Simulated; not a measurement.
# 3 C2H6 + 3 CH3Cl in a periodic box: molecular dynamics, part 3 of 3

The plan is to see how the packed molecules move, order and perhaps react. The start is relaxed first. Runs: 300 steps of 0.5 fs under a Langevin thermostat at 300 K; 200 steps of 0.5 fs under a Nosé-Hoover thermostat at 300 K. The molecules were packed at random to 0.661 g/cm³.

DFT PBE, plane waves, PAW, scalar-relativistic, no spin polarisation. Earlier steps stand in the parts before.

### Step 8. Run 2

200 steps of 0.5 fs under a Nosé-Hoover thermostat at 300 K, starting from the last frame of an earlier run, at rest.

Contents of input.yaml:

```yaml
accuracy: low
crystal:
  lattice:
    - [8.46793, 0.0, 0.0]
    - [0.0, 8.46793, 0.0]
    - [0.0, 0.0, 8.46793]
  atoms:
    - { symbol: C, position: [0.32508171, 0.09076015, 0.7156258] }
    - { symbol: C, position: [0.32451596, 0.19072162, 0.56517197] }
    - { symbol: H, position: [0.43745393, 0.1063555, 0.77903185] }
    - { symbol: H, position: [0.22896075, 0.12729387, 0.79889221] }
    - { symbol: H, position: [0.30588054, -0.03446264, 0.68696615] }
    - { symbol: H, position: [0.23252043, 0.15420009, 0.48263147] }
    - { symbol: H, position: [0.30603042, 0.30775422, 0.60251756] }
    - { symbol: H, position: [0.43365297, 0.18307718, 0.48428337] }
    - { symbol: C, position: [0.75739245, 0.19287304, 0.22142802] }
    - { symbol: C, position: [0.92582291, 0.20941107, 0.2935429] }
    - { symbol: H, position: [0.65532415, 0.18297422, 0.30362074] }
    - { symbol: H, position: [0.72838888, 0.28147006, 0.13565194] }
    - { symbol: H, position: [0.76197161, 0.08760533, 0.14374153] }
    - { symbol: H, position: [1.0062743, 0.21519546, 0.19679813] }
    - { symbol: H, position: [0.93207719, 0.31762132, 0.36001706] }
    - { symbol: H, position: [0.95290098, 0.11762974, 0.37519331] }
    - { symbol: C, position: [-0.02973704, 0.58453891, 0.95839951] }
    - { symbol: C, position: [-0.07585516, 0.71657798, 0.84200433] }
    - { symbol: H, position: [0.01037627, 0.63769606, 1.06189305] }
    - { symbol: H, position: [-0.13884611, 0.51938383, 0.98833162] }
    - { symbol: H, position: [0.06920184, 0.51117987, 0.9107443] }
    - { symbol: H, position: [-0.13027745, 0.65025012, 0.73770039] }
    - { symbol: H, position: [-0.16336414, 0.79895809, 0.89908666] }
    - { symbol: H, position: [0.03049273, 0.78352901, 0.80484965] }
    - { symbol: C, position: [0.22474485, 0.62420246, 0.4878523] }
    - { symbol: Cl, position: [0.37217769, 0.62384625, 0.6259692] }
    - { symbol: H, position: [0.21939159, 0.74307948, 0.44812164] }
    - { symbol: H, position: [0.25827402, 0.54239894, 0.38835913] }
    - { symbol: H, position: [0.11483758, 0.57998451, 0.53781242] }
    - { symbol: C, position: [0.75607988, 0.26130511, 0.7281483] }
    - { symbol: Cl, position: [0.87092626, 0.0982292, 0.77559433] }
    - { symbol: H, position: [0.68276439, 0.29265574, 0.82997226] }
    - { symbol: H, position: [0.83326017, 0.36195409, 0.6967069] }
    - { symbol: H, position: [0.68465468, 0.24928706, 0.62324863] }
    - { symbol: C, position: [0.49932119, 0.87205057, 0.26139765] }
    - { symbol: Cl, position: [0.3872739, 0.8958757, 0.08518218] }
    - { symbol: H, position: [0.62086758, 0.85692277, 0.22327075] }
    - { symbol: H, position: [0.48945731, 0.96564441, 0.34588023] }
    - { symbol: H, position: [0.43987916, 0.76876262, 0.30866627] }
basis:
  ecutwfc: 420.0
kpoints:
  mp_grid: { grid: [1, 1, 1] }
hamiltonian:
  xc: pbe
scf:
  occupations: { method: fermi_dirac, width: 0.02 }
  lower_state_search: "off"
  max_iter: 82
md:
  timestep: 0.5
  n_steps: 200
  ensemble: nvt_nose_hoover
  temperature: 300.0
  initial_velocities: zero
  seed: 173573
  nose_hoover: { tau: 100.0, chain_length: 1 }
```

Run with:

```sh
> dft run input.yaml --threads 1 --pin off --max-ram 3072MiB --backend cpu --events-out ev --progress --plain --runs-dir out
```

Log, shortened:

```text
Warning: md: disabling space-group detection — thermal motion breaks the input geometry's symmetry, so no spatial operation reduces the k-mesh or symmetrises the density; time reversal is kept, so that k and −k are solved as one point where they differ and the mesh holds both, and exact [...]
Warning: RAYON_NUM_THREADS=1 ignored (pool sized by the plan → 1); use --threads N
[...]
Pseudopotentials: kind: paw
Pseudopotential: C, paw, valence charge 4, recommended cutoff 420 eV (normal), C.paw
Pseudopotential: H, paw, valence charge 1, recommended cutoff 420 eV (normal), H.paw
[...]
md step     6: t =     3.00 fs  T =   108.6 K  F+E_penalty+E_count = -5933.99413114 eV  E_kin = 0.533465 eV  conserved = -5933.46094515 eV  (3 SCF iters)
[...]
md step     9: t =     4.50 fs  T =   109.0 K  F+E_penalty+E_count = -5933.99252396 eV  E_kin = 0.535553 eV  conserved = -5933.45773779 eV  (3 SCF iters)
[...]
md step    12: t =     6.00 fs  T =   120.2 K  F+E_penalty+E_count = -5934.04568850 eV  E_kin = 0.590337 eV  conserved = -5933.45675857 eV  (3 SCF iters)
md step    13: t =     6.50 fs  T =   134.6 K  F+E_penalty+E_count = -5934.11728911 eV  E_kin = 0.661065 eV  conserved = -5933.45791409 eV  (3 SCF iters)
```

### Step 9. More of the same log: dynamics from the last frame of the run before

The log, continued, shortened:

```text
md step    14: t =     7.00 fs  T =   150.2 K  F+E_penalty+E_count = -5934.19511870 eV  E_kin = 0.737763 eV  conserved = -5933.45938170 eV  (3 SCF iters)
[...]
md step    29: t =    14.50 fs  T =   107.9 K  F+E_penalty+E_count = -5933.98247171 eV  E_kin = 0.530028 eV  conserved = -5933.45996903 eV  (3 SCF iters)
[...]
  atom   4  H      0.63400028    -0.41327128    -0.37038742
  atom   5  H     -0.04310546     0.10238216     0.06597597
  atom   6  H     -0.06958537    -0.08685264    -0.26256888
  atom   7  H     -0.03226671     1.29334814     0.81279040
  atom   8  H     -1.71419608     0.21548996     0.49641889
[...]
--- MD trajectory: 200 steps, t = 0.0 → 100.0 fs ---
  final state: T = 128.1 K   F+E_penalty+E_count = -5933.66743911 eV   E_kin = 0.629179 eV
  conserved energy: peak-to-peak 7.313e-3 eV (1.875e-4 eV/atom) over 100.0 fs
```

Wall time 6 min (1 thread of Arm Neoverse V2, shared host); peak memory 0.56 GiB.

### Step 10. Frames and traces

One step in 11; energies are changes from step 0; msd is the mean square displacement from the start, the centre of mass held:

```csv
time (fs),T (K),potential energy change (meV/atom),conserved energy change (meV/atom),msd H (Å²),msd C (Å²),msd Cl (Å²)
0.0,0,0.0,0.00,0.000,0.000,0.000
5.5,111,-14.0,-0.05,0.006,0.000,0.000
11.0,61,-7.6,-0.02,0.020,0.001,0.000
16.5,83,-10.3,-0.04,0.024,0.003,0.001
22.0,57,-6.7,-0.02,0.014,0.003,0.001
27.5,89,-10.6,-0.04,0.015,0.003,0.001
33.0,83,-9.5,-0.03,0.023,0.003,0.000
38.5,100,-11.4,-0.04,0.032,0.002,0.000
44.0,89,-9.5,-0.04,0.031,0.004,0.000
49.5,78,-7.7,-0.04,0.043,0.005,0.001
55.0,113,-11.5,-0.05,0.053,0.007,0.001
60.5,111,-10.6,-0.04,0.067,0.010,0.001
66.0,118,-10.7,-0.05,0.062,0.016,0.002
71.5,91,-6.6,-0.04,0.066,0.021,0.002
77.0,161,-14.5,-0.06,0.071,0.025,0.003
82.5,127,-9.2,-0.05,0.095,0.028,0.004
88.0,157,-12.0,-0.06,0.096,0.034,0.006
93.5,167,-11.9,-0.07,0.110,0.040,0.008
99.0,145,-7.9,-0.06,0.134,0.048,0.010
100.0,128,-5.5,-0.02,0.140,0.050,0.010
```

time (fs), T (K) and a bar:
```
      0.0          0 
      4.5        109 #################
      8.5        162 #########################
     13.0         94 ###############
     17.5        103 ################
     21.5         68 ###########
     26.0        103 ################
     30.5        154 ########################
     35.0        107 #################
     39.0        107 #################
     43.5        103 ################
     48.0         98 ###############
     52.0        148 #######################
     56.5        119 ###################
     61.0        112 ##################
     65.0        149 #######################
     69.5        115 ##################
     74.0        151 ########################
     78.5        156 #########################
     82.5        127 ####################
     87.0        168 ##########################
     91.5        191 ##############################
     95.5        153 ########################
    100.0        128 ####################
```

Pair distribution over the second half of the run:

```csv
r (Å),g H–H,g C–H,g C–C
0.68,0.00,0.00,0.00
0.84,0.00,0.00,0.00
1.00,0.00,12.06,0.00
1.16,0.00,16.07,0.00
1.32,0.00,0.00,0.00
1.48,0.00,0.00,7.07
1.64,1.29,0.00,3.62
1.80,5.78,0.00,0.00
1.96,0.30,0.03,0.00
2.12,0.21,2.76,0.00
2.28,0.21,1.89,0.00
2.44,1.18,0.01,0.00
2.60,1.86,0.00,0.00
2.76,0.97,0.02,0.00
2.92,0.98,0.31,0.00
3.08,1.23,0.93,0.00
3.24,0.84,0.76,0.00
3.40,0.62,1.03,0.00
3.56,0.51,1.06,0.04
3.72,0.70,1.19,1.08
3.88,0.70,0.67,2.85
4.04,0.88,0.55,1.81
```

First peaks of g(r) (not always the tallest), and, where a minimum follows, the mean number of second-named atoms round a first-named one up to the next minimum:

```csv
pair,peak (Å),height,minimum (Å),neighbours
H–H,1.80,5.8,2.04,2.0
C–H,1.08,26.1,1.32,3.0
C–C,1.56,9.0,1.72,0.7
```

### Step 11. Frames from the trajectory

Positions (Å) and forces (eV/Å):

```xyz
39
Lattice="8.468 0.000 0.000 0.000 8.468 0.000 0.000 0.000 8.468" Properties=species:S:1:pos:R:3:forces:R:3 pbc="T T T" time_fs=50.0 T=84 dE=-0.3251
C     2.772    0.719    6.031    0.438    0.047   -0.789
C     2.740    1.610    4.785   -1.506    1.378    1.385
H     3.567    1.030    6.712    0.200   -0.164    0.078
H     1.843    0.789    6.567   -0.640    0.065    0.414
H     2.918   -0.334    5.750    0.082   -0.064    0.139
H     1.761    1.528    4.261    0.242    0.203    0.319
H     2.920    2.698    5.092   -0.286   -1.136   -0.536
H     3.442    1.342    4.053    1.478   -0.368   -1.040
C     6.473    1.702    1.840   -0.561    0.849   -1.158
C     7.824    1.792    2.489    0.727   -0.005    0.316
H     5.658    1.631    2.549   -0.354   -0.094    0.357
H     6.242    2.588    1.185    0.262   -0.411    0.552
H     6.411    0.863    1.146   -0.019   -0.356   -0.013
H     8.602    1.809    1.670   -0.346   -0.062    0.974
H     7.904    2.728    3.103    0.135   -0.596   -0.397
H     7.971    0.913    3.184    0.167    0.737   -0.646
C    -0.219    4.918    8.165    0.261    2.257    0.798
C    -0.661    5.986    7.111    1.272   -0.834    1.898
H     0.291    5.454    9.060   -0.734   -0.888   -1.190
H    -1.104    4.399    8.518   -0.105   -0.410    0.248
H     0.491    4.249    7.720    0.491   -0.680   -0.113
H    -1.013    5.479    6.261   -0.647   -0.555   -1.523
H    -1.439    6.582    7.531   -0.789    0.717    0.194
H     0.187    6.609    6.860    0.272    0.341   -0.281
C     1.871    5.291    4.152   -1.386    0.291   -0.519
Cl    3.141    5.300    5.299    1.650    0.248    1.309
H     1.671    6.323    3.785   -0.048   -0.605    0.166
H     2.142    4.619    3.354    0.059   -0.175   -0.639
H     1.018    4.849    4.679   -0.325    0.288   -0.289
C     6.402    2.257    6.159   -1.051    0.625   -1.036
Cl    7.368    0.869    6.564    0.552   -0.403    0.299
H     5.676    2.485    6.943    0.020   -0.089    0.146
H     6.974    3.152    5.923    0.526    0.066    0.306
H     5.860    2.039    5.224   -0.083   -0.126    0.269
C     4.252    7.261    2.185   -0.190    1.512    0.416
Cl    3.275    7.586    0.737   -0.392   -0.415   -0.510
H     5.291    7.413    1.873    0.051   -0.597    0.269
H     3.985    8.135    2.812    0.304   -0.554    0.213
H     3.983    6.337    2.708    0.272   -0.036   -0.383
39
Lattice="8.468 0.000 0.000 0.000 8.468 0.000 0.000 0.000 8.468" Properties=species:S:1:pos:R:3:forces:R:3 pbc="T T T" time_fs=100.0 T=128 dE=-0.2132
C     2.819    0.586    5.927   -0.579    0.534    0.604
C     2.706    1.630    4.813    2.228   -1.774   -1.314
H     3.816    0.582    6.411   -0.417    0.117   -0.059
H     2.029    0.801    6.699    0.634   -0.413   -0.370
H     2.664   -0.432    5.534   -0.043    0.102    0.066
H     1.843    1.443    4.175   -0.070   -0.087   -0.263
H     2.673    2.643    5.113   -0.032    1.293    0.813
H     3.695    1.539    4.189   -1.714    0.215    0.496
C     6.526    1.897    1.718   -0.578   -0.002    1.535
C     7.857    1.824    2.538   -1.412   -0.212   -1.493
H     5.694    1.828    2.467    0.272   -0.129   -0.424
H     6.382    2.878    1.302    0.051    0.630   -0.542
H     6.293    1.147    0.938    0.662    0.087    0.286
H     8.712    1.861    1.891    0.714    0.160   -0.438
H     7.912    2.612    3.275   -0.033    0.362    0.316
H     7.855    0.872    3.014    0.267   -0.925    0.799
C    -0.132    4.908    8.263   -0.743   -2.176   -2.734
C    -0.684    5.781    7.121   -0.510    0.133    0.356
H     0.300    5.508    8.995    0.879    0.976    1.524
H    -0.935    4.255    8.661    0.374    0.279    0.150
H     0.634    4.229    7.788   -0.365    0.380    0.795
H    -1.251    5.191    6.323    0.712    0.718    0.859
H    -1.404    6.497    7.610    0.501   -0.203   -0.893
H     0.196    6.307    6.681   -0.804    0.043   -0.051
C     1.771    5.273    4.230   -1.119    0.814   -0.541
Cl    3.119    5.355    5.288    1.463   -0.202    1.375
H     1.563    6.332    3.986   -0.283   -0.475   -0.351
H     2.064    4.694    3.365   -0.168   -0.123   -0.458
H     0.899    4.837    4.732    0.098   -0.047   -0.058
C     6.346    2.312    6.093   -0.754    1.095   -0.195
Cl    7.355    0.968    6.566    0.227   -0.590   -0.009
H     5.522    2.454    6.801   -0.004   -0.253    0.121
H     6.944    3.225    6.144    0.138    0.030   -0.127
H     5.896    2.233    5.087    0.385   -0.342    0.202
C     4.347    7.091    2.126   -0.152   -0.457   -0.454
Cl    3.264    7.546    0.784   -0.373    0.686   -0.162
H     5.350    7.410    1.865    0.293    0.140    0.048
H     4.032    7.480    3.098   -0.154    0.024   -0.127
H     4.256    6.015    2.036    0.409   -0.410    0.717
```

Reading of run 2. Against a set 300 K the second half averages 142 K with a spread of 26 K (in equilibrium 39 atoms would scatter by about 40 K, over a far longer run). The atoms start at rest, and a Nosé-Hoover thermostat can only scale motion that exists, so heating is slow. The conserved energy strays from its start by at most 0.19 meV/atom, 1.2 % of the mean kinetic energy, so a step of 0.5 fs is short enough over this time. Over the second half H atoms stand 0.3 Å (root mean square) from where they began, and the farthest move is 0.9 Å.

### Step 12. Summary of results

This closing draws on all 3 parts.

```
                                     quantity                                    value
                      relaxation of the start                  5 moves, 0.990 eV lower
                                run 1: length                      300 steps of 0.5 fs
      run 1: temperature, first and last step                            292 and 329 K
              run 1: temperature, second half            mean 267 K, from 213 to 347 K
         run 1: potential energy, second half  +25 meV/atom from this run's first step
 run 1: mean square displacement, second half            H 0.734, C 0.144, Cl 0.040 Å²
                                run 2: length                      200 steps of 0.5 fs
      run 2: temperature, first and last step                              0 and 128 K
              run 2: temperature, second half             mean 142 K, from 84 to 191 K
         run 2: potential energy, second half  -12 meV/atom from this run's first step
run 2: largest change of the conserved energy                            0.19 meV/atom
 run 2: mean square displacement, second half            H 0.080, C 0.024, Cl 0.004 Å²
```

Mean temperatures of the second halves: 267 K, 142 K. In the last run: over the second half H atoms stand 0.3 Å (root mean square) from where they began, and the farthest move is 0.9 Å. Averages from a run of 100 fs with 39 atoms are rough. The nuclei move classically, without zero-point motion, which matters most for hydrogen. The settings are cheap ones for dynamics (low accuracy level or one k-point).
